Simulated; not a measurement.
# Manganese, diamond under RPBE: ground state and equation of state

The plan for manganese in the diamond structure: relax it, solve it on a dense k-mesh, then scale the cell to 7 volumes from 88 to 112 % of the relaxed one and try a fit of the equation of state. The start is ferromagnetic. The k-meshes are 11×11×11 for the relaxation; 18×18×18 for the dense run; 12×12×12 for the volumes.

Computed with an electronic-structure code (DFT RPBE, plane waves (420 eV) with PAW, scalar-relativistic; the PAW data stem from PBE, with regenerated cores, unless a step says otherwise).

## 1. Starting point

It takes space group Fd-3m (No. 227, cubic). Conventional cell: a = 5.025 Å, b = 5.025 Å, c = 5.025 Å, α = 90.00°, β = 90.00°, γ = 90.00°. Mn (site symmetry -43m) is surrounded by 4 Mn at 2.18 Å.

As a file:

```xyz
2
Lattice="0.0000 2.5126 2.5126 2.5126 0.0000 2.5126 2.5126 2.5126 0.0000" Properties=species:S:1:pos:R:3 pbc="T T T"
Mn    0.6281    0.6281    0.6281
Mn    4.3970    4.3970    4.3970
```

Starting moments (μB): +3 ×2.

## 2. Relaxing cell and atoms

The input, input.yaml:

```yaml
crystal:
  lattice:
    - [0.0, 2.5125686141, 2.5125686141]
    - [2.5125686141, 0.0, 2.5125686141]
    - [2.5125686141, 2.5125686141, 0.0]
  atoms:
    - { symbol: Mn, position: [0.125, 0.125, 0.125], spin: 3.0 }
    - { symbol: Mn, position: [0.875, 0.875, 0.875], spin: 3.0 }
hamiltonian:
  xc: rpbe
  pseudopotentials:
    kind: paw
    paw:
      Mn: "pseudopotentials/Mn.paw"
basis:
  ecutwfc: 420
  fft_grid_basis: typed
kpoints:
  mp_grid: { grid: [11, 11, 11], shift: [0, 0, 0] }
magnetization:
  spin_polarized: true
scf:
  occupations: { method: fermi_dirac, width: 0.05 }
relax:
  max_steps: 60
  f_tol: 0.01
  cell: {}
```

Standard output:

```text
Warning: RAYON_NUM_THREADS=2 ignored (pool sized by the plan → 2); use --threads N
Engine: dft, aarch64-unknown-linux-gnu
Pseudopotentials: kind: paw
Pseudopotential: Mn, paw, valence charge 15, recommended cutoff 420 eV (normal), <dir>
Functional definition: RPBE
  parameter kappa = 0.804
  parameter beta = 0.06672455060314922
  exchange = rpbe_x(kappa = kappa, mu = beta*pi^2/3)
  correlation = pbe_c(beta = beta)
Crystal: 2 atoms, lattice volume = 31.724 Å³
Basis set: ecut = 420 eV, 609 PW (Γ), exchange–correlation on 48×48×48 points (8 copies of the dense FFT grid, shifted against one another)
Bands: 22, of which v1, the nominal top of the filled ones, is band 15 counted from 1 (14 counted from 0)
Symmetry: 48 space group operations
Space group: Fd-3m (ITA 227), of the structure as read, at distance tolerance 3.2e-5 Å
Magnetic group: BNS 227.128 (UNI 1630), of the structure as read, at distance tolerance 3.2e-5 Å
k-points: 56 of 1331
Non-local potential: Mn, projectors of the file, l = 0: 3, l = 1: 2, l = 2: 3, l = 3: 1
PAW form: soft (Blöchl's): semilocal exchange-correlation on the pseudo side does not see the compensation charge
PAW frozen core: Mn, regenerated for the run's functional, and the local potential with it (the file was generated under x = pbe(κ = 0.804, μ = 0.2195149727645171), c = pbe(β = 0.06672455060314922))
PAW one-centre angular grid: Mn, 590 points (default); XC on 64 Gauss nodes
Initial density: superposition of atomic densities (chi_scale 0.1, normalization cell)
Starting moments: Σ|m| = 6 μB on 2 of 2 sites
Initial wavefunctions: pseudopotential atomic-orbital guess
Functional: x = rpbe, c = pbe(β = 0.06672455060314922)
iter 1 solved again at ethr=9.94e-4 eV; its pass at ethr=3.10e-3 eV (dr2=2.98e-1 eV) is discarded
SCF iter   1: F=—  HF=-7799.418038 eV  |F-HF|=—  |Δ(HF+E_count)|=         —  Δρ=6.72e-2 (↑6.72e-2 ↓3.82e-2)  dr2=3.01e-1  dr2_m=7.44e-1  M=4.681 μB ∫|m|=4.723 μB  β_m=0.30  ethr=9.94e-4  ⟨swp⟩=1.0  Hψ=12405  notcnv=0
Mixer restart at iter 1: flushing history
preconditioner: auto → Kerker (q_TF=auto, 2.703 Å⁻¹)  [metal: Δε(μ)=0.004 eV  Ē_g=5.856 eV  σ=0.050 eV  W_gap=0.02  n_scr=14 (ndim 8)  ℏωp=24.7 eV  f_vac=0.000  D(μ)=7.50/eV (n_scr^D=168)]
spin=Collinear: Kerker preconditioning applied to the charge; magnetization (m = ρ↑ − ρ↓) channel mixes plain (no charge-response kernel on spin).
SCF iter   2: F=—  HF=-7800.082184 eV  |F-HF|=—  |Δ(HF+E_count)|=   6.64e-1  Δρ=4.73e-2 (↑4.73e-2 ↓4.69e-2)  dr2=1.18e-1  dr2_m=6.10e-1  M=4.431 μB ∫|m|=4.472 μB  β_m=0.65  ethr=9.94e-4  ⟨swp⟩=2.4  Hψ=3377  notcnv=0
SCF iter   3: F=—  HF=-7805.691772 eV  |F-HF|=—  |Δ(HF+E_count)|=         —  Δρ=2.29e-1 (↑2.29e-1 ↓1.94e-1)  dr2=4.46e-1  dr2_m=1.28e1  M=0.073 μB ∫|m|=0.185 μB  β_m=1.00  ethr=3.94e-4  ⟨swp⟩=2.6  Hψ=4087  notcnv=0  defer=48
Mixer restart at iter 3: flushing history
SCF iter   4: F=—  HF=-7804.403028 eV  |F-HF|=—  |Δ(HF+E_count)|=    1.29e0  Δρ=4.65e-2 (↑3.89e-2 ↓4.65e-2)  dr2=1.83e0  dr2_m=4.55e-3  M=0.059 μB ∫|m|=0.089 μB  β_m=0.65  ethr=1.67e-4  ⟨swp⟩=3.5  Hψ=6396  notcnv=0  defer=71
SCF iter   5: F=—  HF=-7804.265299 eV  |F-HF|=—  |Δ(HF+E_count)|=   1.38e-1  Δρ=1.95e-2 (↑1.95e-2 ↓1.36e-2)  dr2=1.46e-1  dr2_m=4.00e-3  M=0.020 μB ∫|m|=0.041 μB  β_m=0.57  ethr=1.67e-4  ⟨swp⟩=3.9  Hψ=7207  notcnv=0  defer=88
SCF iter   6: F=—  HF=-7804.131968 eV  |F-HF|=—  |Δ(HF+E_count)|=   1.33e-1  Δρ=7.62e-3 (↑4.25e-3 ↓7.62e-3)  dr2=6.99e-2  dr2_m=1.81e-3  M=0.017 μB ∫|m|=0.032 μB  β_m=0.79  ethr=1.67e-4  ⟨swp⟩=3.0  Hψ=5792  notcnv=0  defer=131
SCF iter   7: F=—  HF=-7804.120237 eV  |F-HF|=—  |Δ(HF+E_count)|=   1.17e-2  Δρ=3.02e-3 (↑3.02e-3 ↓2.85e-3)  dr2=5.79e-3  dr2_m=5.43e-6  M=0.002 μB ∫|m|=0.004 μB  β_m=0.89  ethr=1.67e-4  ⟨swp⟩=2.1  Hψ=3952  notcnv=0  defer=131
SCF iter   8: F=—  HF=-7804.119873 eV  |F-HF|=—  |Δ(HF+E_count)|=   3.64e-4  Δρ=9.50e-4 (↑5.07e-4 ↓9.50e-4)  dr2=9.51e-4  dr2_m=5.29e-5  M=0.001 μB ∫|m|=0.002 μB  β_m=0.89  ethr=1.93e-5  ⟨swp⟩=2.0  Hψ=4342  notcnv=0  defer=131
SCF iter   9: F=—  HF=-7804.119646 eV  |F-HF|=—  |Δ(HF+E_count)|=   2.26e-4  Δρ=1.73e-4 (↑1.47e-4 ↓1.73e-4)  dr2=5.34e-5  dr2_m=3.31e-7  M=0.000 μB ∫|m|=0.000 μB  β_m=0.95  ethr=3.17e-6  ⟨swp⟩=1.7  Hψ=2752  notcnv=0  defer=131
SCF iter  10: F=—  HF=-7804.119617 eV  |F-HF|=—  |Δ(HF+E_count)|=   2.89e-5  Δρ=3.91e-5 (↑3.91e-5 ↓3.88e-5)  dr2=1.52e-6  dr2_m=1.33e-9  M=-0.000 μB ∫|m|=0.000 μB  β_m=0.97  ethr=1.78e-7  ⟨swp⟩=2.1  Hψ=3154  notcnv=0  defer=131
SCF iter  11: F=—  HF=-7804.119619 eV  |F-HF|=—  |Δ(HF+E_count)|=   1.46e-6  Δρ=7.60e-6 (↑5.59e-6 ↓7.60e-6)  dr2=6.57e-8  dr2_m=9.57e-10  M=0.000 μB ∫|m|=0.000 μB  β_m=0.99  ethr=5.07e-9  ⟨swp⟩=2.0  Hψ=3244  notcnv=0  defer=131
SCF iter  12: F=—  HF=-7804.119619 eV  |F-HF|=—  |Δ(HF+E_count)|=   2.59e-8  Δρ=1.52e-6 (↑1.52e-6 ↓1.40e-6)  dr2=2.33e-9  dr2_m=1.44e-12  M=-0.000 μB ∫|m|=0.000 μB  β_m=0.99  ethr=2.19e-10  ⟨swp⟩=2.0  Hψ=3294  notcnv=0  defer=131
SCF iter  13: F=-7804.119619 eV  HF=-7804.119619 eV  |F-HF|=3.00e-11  |Δ(HF+E_count)|=  9.91e-11  Δρ=2.76e-7 (↑1.65e-7 ↓2.76e-7)  dr2=4.85e-11  dr2_m=1.07e-12  M=-0.000 μB ∫|m|=0.000 μB  ethr=7.77e-12  ⟨swp⟩=1.7  Hψ=6679  notcnv=0
WARN: the starting moments were not kept: the SCF closed with an absolute magnetisation of 1.0e-6 μB, where they sum to 6 μB in size (2 sites). That is at most 0.1 of that sum. Measured as dr2_m measures the in/out step, that magnetisation stands 7.4e-13 eV from none, at or under the dr2_threshold of 1.0e-7 eV: it is no larger than a step whose dr2_m would equal this threshold. The system may hold no moment; this SCF shows only that its start led to no more than that. To try another start: raise the starting moments (crystal.atoms[].spin, magnetization.per_species, magnetization.initial_magnetization, or on a non-collinear deck that types none of these the spinor_matrix: blocks that start its atoms; where the total moment is fixed, keep their sum and leave initial_magnetization as it is; typed ones take the place of any that the run laid by itself, positive ones on a crystal's lanthanoids without a Hubbard term where scf.initial_density.shell_occupations: [] is typed) or, if the notice of its spin-set hold's release reads "site moments contracting" or "site moments show no strong build", lengthen the hold (scf.mixing.spin_hold: { on: { confirm: 4 } }). Each may lead to a state that holds a moment. A second SCF, from the converged charge density, with the starting moments and any scf.initial_density.shell_occupations laid on it anew, would have followed, and was not run: the deck does not ask for one (magnetization.retry_lost_moments is false, the default). To let it run, set magnetization.retry_lost_moments: true and run the deck again, where that key's refused combinations let it; where memory then withholds it, that run's warning says so.
SCF 1 converged in 13 iterations: F = -7804.119619 eV  dr2 = 4.85e-11
relax step   1: F+E_penalty+E_count = -7804.11961889 eV  Δ(F+E_penalty+E_count) = +0.000e0 eV  max|allowed force component| = 3.238e-17 eV/Å  Δτ_max = 0.0000 Å  P = -2.527 GPa  Ω = 31.724 Å³  (13 SCF iters, dr2 threshold 1.00e-7 eV, accepted)
Crystal: 2 atoms, lattice volume = 31.348 Å³
Initial density: handed on by an earlier stage of this run
Starting moments: Σ|m| = 6 μB on 2 of 2 sites; this step starts from the density that it was given
Initial wavefunctions: those handed on with the density
iter 1 solved again at ethr=3.50e-6 eV; its pass at ethr=3.10e-3 eV (dr2=1.05e-3 eV) is discarded
SCF iter   1: F=—  HF=-7804.122024 eV  |F-HF|=—  |Δ(HF+E_count)|=         —  Δρ=2.65e-3 (↑2.65e-3 ↓1.48e-3)  dr2=1.07e-3  dr2_m=9.54e-4  M=0.012 μB ∫|m|=0.012 μB  β_m=0.65  ethr=3.50e-6  ⟨swp⟩=1.5  Hψ=11623  notcnv=0
preconditioner: auto → none  [metal: Δε(μ)=0.008 eV  Ē_g=5.592 eV  σ=0.050 eV  W_gap=0.04  n_scr=0 (ndim 8)  ℏωp=24.8 eV  f_vac=0.000  D(μ)=1.41/eV (n_scr^D=14)]
SCF iter   2: F=—  HF=-7804.123051 eV  |F-HF|=—  |Δ(HF+E_count)|=   1.03e-3  Δρ=1.95e-3 (↑1.08e-3 ↓1.95e-3)  dr2=1.64e-3  dr2_m=1.95e-4  M=0.005 μB ∫|m|=0.005 μB  β_m=0.37  ethr=3.50e-6  ⟨swp⟩=2.4  Hψ=4870  notcnv=0
SCF iter   3: F=—  HF=-7804.122820 eV  |F-HF|=—  |Δ(HF+E_count)|=   2.31e-4  Δρ=8.76e-4 (↑8.42e-4 ↓8.76e-4)  dr2=1.66e-5  dr2_m=2.06e-4  M=0.006 μB ∫|m|=0.006 μB  β_m=0.59  ethr=3.50e-6  ⟨swp⟩=3.0  Hψ=4724  notcnv=0
SCF iter   4: F=—  HF=-7804.123691 eV  |F-HF|=—  |Δ(HF+E_count)|=   8.71e-4  Δρ=2.71e-4 (↑1.53e-4 ↓2.71e-4)  dr2=4.84e-5  dr2_m=1.61e-6  M=0.000 μB ∫|m|=0.000 μB  β_m=0.80  ethr=5.52e-8  ⟨swp⟩=2.0  Hψ=4189  notcnv=0
SCF iter   5: F=—  HF=-7804.123848 eV  |F-HF|=—  |Δ(HF+E_count)|=   1.57e-4  Δρ=7.20e-5 (↑6.98e-5 ↓7.20e-5)  dr2=5.48e-6  dr2_m=3.62e-9  M=0.000 μB ∫|m|=0.000 μB  β_m=0.90  ethr=5.52e-8  ⟨swp⟩=2.0  Hψ=4084  notcnv=0
SCF iter   6: F=—  HF=-7804.123867 eV  |F-HF|=—  |Δ(HF+E_count)|=   1.90e-5  Δρ=3.69e-5 (↑3.46e-5 ↓3.69e-5)  dr2=1.36e-6  dr2_m=8.07e-10  M=0.000 μB ∫|m|=0.000 μB  β_m=0.95  ethr=1.83e-8  ⟨swp⟩=2.1  Hψ=3371  notcnv=0
SCF iter   7: F=—  HF=-7804.123870 eV  |F-HF|=—  |Δ(HF+E_count)|=   3.45e-6  Δρ=4.80e-6 (↑3.39e-6 ↓4.80e-6)  dr2=1.81e-8  dr2_m=3.47e-10  M=-0.000 μB ∫|m|=0.000 μB  β_m=0.97  ethr=4.55e-9  ⟨swp⟩=2.1  Hψ=4068  notcnv=0
SCF iter   8: F=-7804.123870 eV  HF=-7804.123870 eV  |F-HF|=5.30e-10  |Δ(HF+E_count)|=   4.24e-8  Δρ=1.02e-6 (↑1.02e-6 ↓6.44e-7)  dr2=7.29e-10  dr2_m=1.89e-11  M=-0.000 μB ∫|m|=0.000 μB  ethr=6.03e-11  ⟨swp⟩=2.0  Hψ=7877  notcnv=0
the starting moments were not kept: the SCF closed with an absolute magnetisation of 7.0e-6 μB, where they sum to 6 μB in size (2 sites). That is at most 0.1 of that sum. Measured as dr2_m measures the in/out step, that magnetisation stands 2.4e-11 eV from none, at or under the dr2_threshold of 2.0e-7 eV: it is no larger than a step whose dr2_m would equal this threshold.
SCF 2 converged in 8 iterations: F = -7804.123870 eV  dr2 = 7.29e-10
relax step   2: F+E_penalty+E_count = -7804.12387040 eV  Δ(F+E_penalty+E_count) = -4.252e-3 eV  max|allowed force component| = 4.996e-16 eV/Å  Δτ_max = 0.0000 Å  P = -1.002 GPa  Ω = 31.348 Å³  energy of the carried Pulay correction = +9.153e-5 eV  (8 SCF iters, dr2 threshold 2.00e-7 eV, accepted)
Crystal: 2 atoms, lattice volume = 31.105 Å³
iter 1 solved again at ethr=1.36e-6 eV; its pass at ethr=3.10e-3 eV (dr2=4.07e-4 eV) is discarded
SCF iter   1: F=—  HF=-7804.123855 eV  |F-HF|=—  |Δ(HF+E_count)|=         —  Δρ=1.73e-3 (↑1.73e-3 ↓9.68e-4)  dr2=4.56e-4  dr2_m=4.03e-4  M=0.008 μB ∫|m|=0.008 μB  β_m=0.65  ethr=1.36e-6  ⟨swp⟩=2.1  Hψ=11559  notcnv=0
preconditioner: auto → none  [metal: Δε(μ)=0.031 eV  Ē_g=5.636 eV  σ=0.050 eV  W_gap=0.15  n_scr=0 (ndim 8)  ℏωp=24.9 eV  f_vac=0.000  D(μ)=1.42/eV (n_scr^D=14)]
SCF iter   2: F=—  HF=-7804.124308 eV  |F-HF|=—  |Δ(HF+E_count)|=   4.53e-4  Δρ=1.28e-3 (↑7.09e-4 ↓1.28e-3)  dr2=7.04e-4  dr2_m=8.31e-5  M=0.004 μB ∫|m|=0.004 μB  β_m=0.37  ethr=1.36e-6  ⟨swp⟩=2.1  Hψ=4520  notcnv=0
SCF iter   3: F=—  HF=-7804.124207 eV  |F-HF|=—  |Δ(HF+E_count)|=   1.01e-4  Δρ=5.77e-4 (↑5.51e-4 ↓5.77e-4)  dr2=7.18e-6  dr2_m=8.81e-5  M=0.004 μB ∫|m|=0.004 μB  β_m=0.60  ethr=1.36e-6  ⟨swp⟩=3.0  Hψ=4485  notcnv=0
SCF iter   4: F=—  HF=-7804.124591 eV  |F-HF|=—  |Δ(HF+E_count)|=   3.84e-4  Δρ=1.78e-4 (↑1.03e-4 ↓1.78e-4)  dr2=2.12e-5  dr2_m=6.52e-7  M=0.000 μB ∫|m|=0.000 μB  β_m=0.80  ethr=2.39e-8  ⟨swp⟩=2.0  Hψ=4190  notcnv=0
SCF iter   5: F=—  HF=-7804.124658 eV  |F-HF|=—  |Δ(HF+E_count)|=   6.77e-5  Δρ=5.00e-5 (↑4.71e-5 ↓5.00e-5)  dr2=2.53e-6  dr2_m=2.44e-9  M=0.000 μB ∫|m|=0.000 μB  β_m=0.90  ethr=2.39e-8  ⟨swp⟩=2.0  Hψ=4072  notcnv=0
SCF iter   6: F=—  HF=-7804.124667 eV  |F-HF|=—  |Δ(HF+E_count)|=   8.53e-6  Δρ=2.37e-5 (↑2.21e-5 ↓2.37e-5)  dr2=5.57e-7  dr2_m=3.45e-10  M=0.000 μB ∫|m|=0.000 μB  β_m=0.95  ethr=8.44e-9  ⟨swp⟩=2.2  Hψ=3501  notcnv=0
SCF iter   7: F=—  HF=-7804.124668 eV  |F-HF|=—  |Δ(HF+E_count)|=   1.42e-6  Δρ=3.49e-6 (↑2.55e-6 ↓3.49e-6)  dr2=9.89e-9  dr2_m=1.48e-10  M=-0.000 μB ∫|m|=0.000 μB  β_m=0.97  ethr=1.86e-9  ⟨swp⟩=2.0  Hψ=4078  notcnv=0
SCF iter   8: F=-7804.124668 eV  HF=-7804.124668 eV  |F-HF|=2.71e-10  |Δ(HF+E_count)|=   2.30e-8  Δρ=7.16e-7 (↑7.16e-7 ↓4.75e-7)  dr2=3.72e-10  dr2_m=7.75e-12  M=-0.000 μB ∫|m|=0.000 μB  ethr=3.30e-11  ⟨swp⟩=2.0  Hψ=7485  notcnv=0
the starting moments were not kept: the SCF closed with an absolute magnetisation of 4.4e-6 μB, where they sum to 6 μB in size (2 sites). That is at most 0.1 of that sum. Measured as dr2_m measures the in/out step, that magnetisation stands 9.8e-12 eV from none, at or under the dr2_threshold of 2.0e-7 eV: it is no larger than a step whose dr2_m would equal this threshold.
SCF 3 converged in 8 iterations: F = -7804.124668 eV  dr2 = 3.72e-10
relax step   3: F+E_penalty+E_count = -7804.12466823 eV  Δ(F+E_penalty+E_count) = -7.978e-4 eV  max|allowed force component| = 4.811e-16 eV/Å  Δτ_max = 0.0000 Å  P = +0.033 GPa  Ω = 31.105 Å³  energy of the carried Pulay correction = +1.511e-4 eV  (8 SCF iters, dr2 threshold 2.00e-7 eV, accepted)
Initial wavefunctions: pseudopotential atomic-orbital guess (no wavefunctions were taken with the density)
iter 1 solved again at ethr=3.06e-8 eV; its pass at ethr=3.10e-3 eV (dr2=9.18e-6 eV) is discarded
SCF iter   1: F=—  HF=-7804.124512 eV  |F-HF|=—  |Δ(HF+E_count)|=         —  Δρ=2.13e-5 (↑2.10e-5 ↓2.13e-5)  dr2=2.84e-7  dr2_m=1.59e-11  M=-0.000 μB ∫|m|=0.000 μB  β_m=0.65  ethr=3.06e-8  ⟨swp⟩=3.0  Hψ=16510  notcnv=0
preconditioner: auto → none  [metal: Δε(μ)=0.042 eV  Ē_g=5.643 eV  σ=0.050 eV  W_gap=0.20  n_scr=0 (ndim 8)  ℏωp=24.9 eV  f_vac=0.000  D(μ)=1.45/eV (n_scr^D=14)]
SCF iter   2: F=—  HF=-7804.124511 eV  |F-HF|=—  |Δ(HF+E_count)|=   5.08e-7  Δρ=1.15e-5 (↑1.15e-5 ↓1.14e-5)  dr2=8.55e-8  dr2_m=4.59e-12  M=-0.000 μB ∫|m|=0.000 μB  β_m=0.44  ethr=9.47e-10  ⟨swp⟩=2.0  Hψ=3270  notcnv=0
SCF iter   3: F=—  HF=-7804.124511 eV  |F-HF|=—  |Δ(HF+E_count)|=   4.96e-8  Δρ=5.24e-6 (↑5.16e-6 ↓5.24e-6)  dr2=1.03e-8  dr2_m=3.01e-12  M=-0.000 μB ∫|m|=0.000 μB  β_m=0.46  ethr=2.85e-10  ⟨swp⟩=2.3  Hψ=3868  notcnv=0
SCF iter   4: F=—  HF=-7804.124511 eV  |F-HF|=—  |Δ(HF+E_count)|=   4.70e-8  Δρ=2.13e-6 (↑2.13e-6 ↓2.09e-6)  dr2=1.95e-9  dr2_m=1.13e-12  M=-0.000 μB ∫|m|=0.000 μB  β_m=0.73  ethr=3.43e-11  ⟨swp⟩=1.0  Hψ=2464  notcnv=0
SCF iter   5: F=—  HF=-7804.124511 eV  |F-HF|=—  |Δ(HF+E_count)|=   4.97e-8  Δρ=1.61e-6 (↑1.61e-6 ↓1.57e-6)  dr2=2.60e-9  dr2_m=2.02e-13  M=-0.000 μB ∫|m|=0.000 μB  β_m=0.73  ethr=6.50e-12  ⟨swp⟩=2.0  Hψ=3995  notcnv=0
SCF iter   6: F=—  HF=-7804.124512 eV  |F-HF|=—  |Δ(HF+E_count)|=   1.64e-8  Δρ=6.50e-7 (↑6.50e-7 ↓6.37e-7)  dr2=4.36e-10  dr2_m=2.08e-14  M=-0.000 μB ∫|m|=0.000 μB  β_m=0.87  ethr=6.50e-12  ⟨swp⟩=2.0  Hψ=3952  notcnv=0
SCF iter   7: F=—  HF=-7804.124512 eV  |F-HF|=—  |Δ(HF+E_count)|=   2.83e-9  Δρ=1.27e-7 (↑1.27e-7 ↓1.26e-7)  dr2=1.72e-11  dr2_m=1.22e-16  M=-0.000 μB ∫|m|=0.000 μB  β_m=0.93  ethr=1.45e-12  ⟨swp⟩=2.0  Hψ=4052  notcnv=0
SCF iter   8: F=-7804.124512 eV  HF=-7804.124512 eV  |F-HF|=1.82e-12  |Δ(HF+E_count)|=  1.06e-10  Δρ=4.76e-8 (↑4.70e-8 ↓4.76e-8)  dr2=2.51e-12  dr2_m=2.58e-17  M=0.000 μB ∫|m|=0.000 μB  ethr=1.00e-12  ⟨swp⟩=3.9  Hψ=10294  notcnv=0
the starting moments were not kept: the SCF closed with an absolute magnetisation of 7.9e-9 μB, where they sum to 6 μB in size (2 sites). That is at most 0.1 of that sum. Measured as dr2_m measures the in/out step, that magnetisation stands 3.2e-17 eV from none, at or under the dr2_threshold of 2.0e-11 eV: it is no larger than a step whose dr2_m would equal this threshold.
SCF 4 converged in 8 iterations: F = -7804.124512 eV  dr2 = 2.51e-12
relax step   4: F+E_penalty+E_count = -7804.12451151 eV  Δ(F+E_penalty+E_count) = +1.567e-4 eV  max|allowed force component| = 4.903e-16 eV/Å  Δτ_max = 0.0000 Å  P = +0.037 GPa  Ω = 31.105 Å³  stress off target by 3.68e-2 GPa  SCF on the basis re-selected at this cell (its energy is not comparable with the rows above)  (8 SCF iters)
basis re-selected at this cell: Δ(F+E_penalty+E_count) = +1.567e-4 eV, ΔP = +0.004 GPa vs the last step (what re-selecting the basis moved, of the pressure what is left beyond the Pulay correction that the steps carried, after the strain that the cell walked since its last selection, with what the two solves' SCF thresholds leave and, on support functions, any second-order correction that the steps lacked; it is no measure of the basis error at this ecutwfc). This SCF's stress stands 3.68e-2 GPa from its target on what of the cell is left free (relax.cell.stress_tol is 5.00e-2 GPa) and its largest allowed force component is 4.90e-16 eV/Å (relax.f_tol is 1.00e-2 eV/Å): within both
SCF converged after 8 iterations
Magnetization: 0.0000 μB (15.0000 up, 15.0000 down)
Absolute magnetization: 0.0000 μB (∫|ρ↑−ρ↓|, with the PAW one-centre terms)
Spin contamination: 0.0000 ħ² per cell (⟨S²⟩ above its minimum at these occupations)
Per-site moments (μB) at R_I (Å): [(2.9037298000519207e-9, 0.891709877911381), (2.9037295605195596e-9, 0.891709877911381)]
Free energy (F): -7804.124512 eV
Harris-Foulkes:  -7804.124512 eV  (|F-HF|=1.82e-12)
Internal energy: -7804.112056 eV  (E = F + TS)
E sigma→0 (E₀):  -7804.118284 eV
Entropy (-TS):   -0.012456 eV (-6.228 meV/atom)
Fermi energy:    12.689814 eV
--- Per-component energies (eV) ---
  E_band       = -529.438641
  E_kinetic    = 616.816974
  E_local      = -4398.737115  (includes V_loc(G=0)·N_el)
  E_nonlocal   = 480.173131
  E_hartree    = 1830.374498
  E_xc         = -228.050500
  E_vxc        = -291.489952  (∫ρ·V_xc dr)
  E_paw        = -2608.633126  (= ΣΔE_a)
  E_vpaw       = -596.950520  (= ΣTr[D̂ρ^β])
  E_aug_tail   = -0.000018  (compensation charges beyond the density's cutoff)
  E_ewald      = -3495.956524
  E_core_change = -0.099375  (= ΣΔE_core)
  E_smearing   = -0.012456  (= −TS)
  E_closure    = -0.000000  (closes the sum)
  Σ components = -7804.124512   (vs F -7804.124512, Δ=0.00e0)
--- Forces (eV/Å), atoms counted from 1 ---
  atom   1  Mn    -0.00000000    -0.00000000    -0.00000000
  atom   2  Mn     0.00000000     0.00000000     0.00000000
  max |Σ_I F_I| component: 9.25e-17 eV/Å
--- Stress (GPa, compression-positive) ---
        0.036770       0.000000      -0.000000
        0.000000       0.036770      -0.000000
        0.000000      -0.000000       0.036770
  P = ⅓ Tr σ = 0.0368 GPa (0.368 kbar)
--- Relaxed structure (3 steps of the walk, 3 accepted, 1 SCFs on fresh bases) ---
  F+E_penalty+E_count = -7804.12451151 eV   max|allowed force component| = 4.903e-16 eV/Å   (the final SCF, on the basis selected at the relaxed cell)
  cell:  # Å, volume = 31.1055 Å³
    - [1.2722507044636177e-33, 2.4961403057027116, 2.4961403057027116]
    - [2.4961403057027116, 7.818211462974171e-34, 2.4961403057027116]
    - [2.4961403057027116, 2.4961403057027116, 1.407596524087407e-33]
  atoms:
    - { symbol: Mn, position: [0.125, 0.125, 0.125] }
    - { symbol: Mn, position: [0.8749999999999999, 0.8749999999999999, 0.8749999999999999] }
```

It took 11 s on 2 threads of Arm Neoverse V1, shared host; peak memory 0.33 GiB.

Step by step:

| step | energy change (meV/atom) | largest force (eV/Å) | pressure (GPa) | volume (Å³/atom) |
| --- | --- | --- | --- | --- |
| 1 | 0.00 | 0.0000 | -2.53 | 15.862 |
| 2 | -2.13 | 0.0000 | -1.00 | 15.674 |
| 3 | -2.52 | 0.0000 | 0.03 | 15.553 |
| 4 | -2.45 | 0.0000 | 0.04 | 15.553 |

Steps that repeat a cell are solved on a basis chosen anew, so their changes of energy are no gain of the relaxation.

Changes in the cell that was computed:

|  | before | after | change |
| --- | --- | --- | --- |
| a (Å) | 3.553 | 3.530 | -0.7 % |
| b (Å) | 3.553 | 3.530 | -0.7 % |
| c (Å) | 3.553 | 3.530 | -0.7 % |
| volume (Å³/atom) | 15.862 | 15.553 | -1.9 % |
| shortest distance (Å) | 2.176 | 2.162 | -0.7 % |
| space group (spins left aside) | Fd-3m | Fd-3m | same |

[end of part 1 of 2]
